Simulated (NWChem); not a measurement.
bromotrifluoromethane (CBrF₃); SMILES C(F)(F)(Br)F

Program: NWChem. Pople sets run with spherical d functions. This build's default masses of Se (78.918 u) and Br (79.917 u) are each other's, which moves their modes by up to 0.6 %. B3LYP is NWChem's, with the RPA form of VWN correlation. Each level has its own optimisation; frequencies are unscaled.

For level PBE/def2-SVP:

```yaml
highest harmonic frequency (cm⁻¹): 1211
```

**Question.** Estimate the same quantities for level B3LYP/6-31G*.

**Answer.** 
- highest harmonic frequency (cm⁻¹) = 1260
